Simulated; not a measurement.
# Cs3Ti: one candidate structure

Aim: relax Cs3Ti from this start, ReO3 type (Pm-3m, No. 221), and see where it ends.

Computed with an electronic-structure code (DFT PBE, scalar-relativistic, plane waves, PAW, unless a step's input says otherwise).

### Step 1. The system as given

It takes space group Pm-3m (No. 221, cubic). Conventional cell: a = 5.755 Å, b = 5.755 Å, c = 5.755 Å, α = 90.00°, β = 90.00°, γ = 90.00°. Cs (site symmetry 4/mmm) is surrounded by 2 Ti at 2.88 Å. Around Ti (site symmetry m-3m) lie 6 Cs at 2.88 Å.

As a file:

```cif
data_structure
_symmetry_space_group_name_H-M 'P 1'
_symmetry_Int_Tables_number 1
_cell_length_a 5.7552
_cell_length_b 5.7552
_cell_length_c 5.7552
_cell_angle_alpha 90.000
_cell_angle_beta 90.000
_cell_angle_gamma 90.000
_cell_volume 190.62
loop_
_atom_site_label
_atom_site_type_symbol
_atom_site_fract_x
_atom_site_fract_y
_atom_site_fract_z
_atom_site_occupancy
Cs1 Cs 0.50000 0.00000 0.00000 1
Cs2 Cs 0.00000 0.50000 0.00000 1
Cs3 Cs 0.00000 0.00000 0.50000 1
Ti1 Ti 0.00000 0.00000 0.00000 1
```

### Step 2. Probe: one point at the start

input.yaml reads:

```yaml
crystal:
  lattice:
    - [5.7551598481, 0.0, 0.0]
    - [0.0, 5.7551598481, 0.0]
    - [0.0, 0.0, 5.7551598481]
  atoms:
    - { symbol: Cs, position: [0.5, 0.0, 0.0] }
    - { symbol: Cs, position: [0.0, 0.5, 0.0] }
    - { symbol: Cs, position: [0.0, 0.0, 0.5] }
    - { symbol: Ti, position: [0.0, 0.0, 0.0] }
basis:
  ecutwfc: 420
kpoints:
  mp_grid: { grid: [4, 4, 4] }
hamiltonian:
  xc: pbe
scf:
  occupations: { method: gaussian, width: 0.1 }
  lower_state_search: "off"
output:
  forces: true
  stress: true
  eigenvalues: true
```

Started as:

```sh
$ dft run input.yaml --threads 1 --pin off --max-ram 2560MiB --backend cpu --events-out ev --progress --plain --runs-dir out
```

Output, shortened:

```text
Warning: RAYON_NUM_THREADS=1 ignored (pool sized by the plan → 1); use --threads N
[...]
Pseudopotentials: kind: paw
Pseudopotential: Cs, paw, valence charge 9, recommended cutoff 420 eV (normal), Cs.paw
Pseudopotential: Ti, paw, valence charge 12, recommended cutoff 420 eV (normal), Ti.paw
Functional definition: PBE
[...]
Crystal: 4 atoms, lattice volume = 190.622 Å³
Basis set: ecut = 420 eV, 3743 PW (Γ), exchange–correlation on 80×80×80 points (8 copies of the dense FFT grid, shifted against one another)
Bands: 24, of which v1, the nominal top of the filled ones, is band 20 counted from 1 (19 counted from 0)
Symmetry: 48 space group operations
Space group: Pm-3m (ITA 221), of the structure as read, at distance tolerance 5.8e-5 Å
[...]
SCF converged after 11 iterations
Free energy (F): -19505.126962 eV
[...]
E sigma→0 (E₀):  -19505.106732 eV
Entropy (-TS):   -0.040461 eV (-10.115 meV/atom)
Fermi energy:    6.642347 eV
[...]
--- Forces (eV/Å), atoms counted from 1 ---
  atom   1  Cs     0.00000000    -0.00000000    -0.00000000
  atom   2  Cs     0.00000000     0.00000000     0.00000000
  atom   3  Cs     0.00000000     0.00000000     0.00000000
  atom   4  Ti    -0.00000000     0.00000000    -0.00000000
[...]
--- Stress (GPa, compression-positive) ---
        3.932680      -0.000000       0.000000
        0.000000       3.932680       0.000000
        0.000000       0.000000       3.932680
  P = ⅓ Tr σ = 3.9327 GPa (39.327 kbar)
--- Band table (eV; the first three rows and the last of 10) ---
[... band rows left out ...]
[...]
```

It took 7.8 s on 1 thread of Arm Neoverse N1, shared host; peak memory 0.4 GiB.

From the probe: pressure 3.9 GPa, largest force 0.00 eV/Å, gap on this mesh none (metal). The gap decides the next run's mesh: 8×8×8 points.

[end of part 1 of 3]
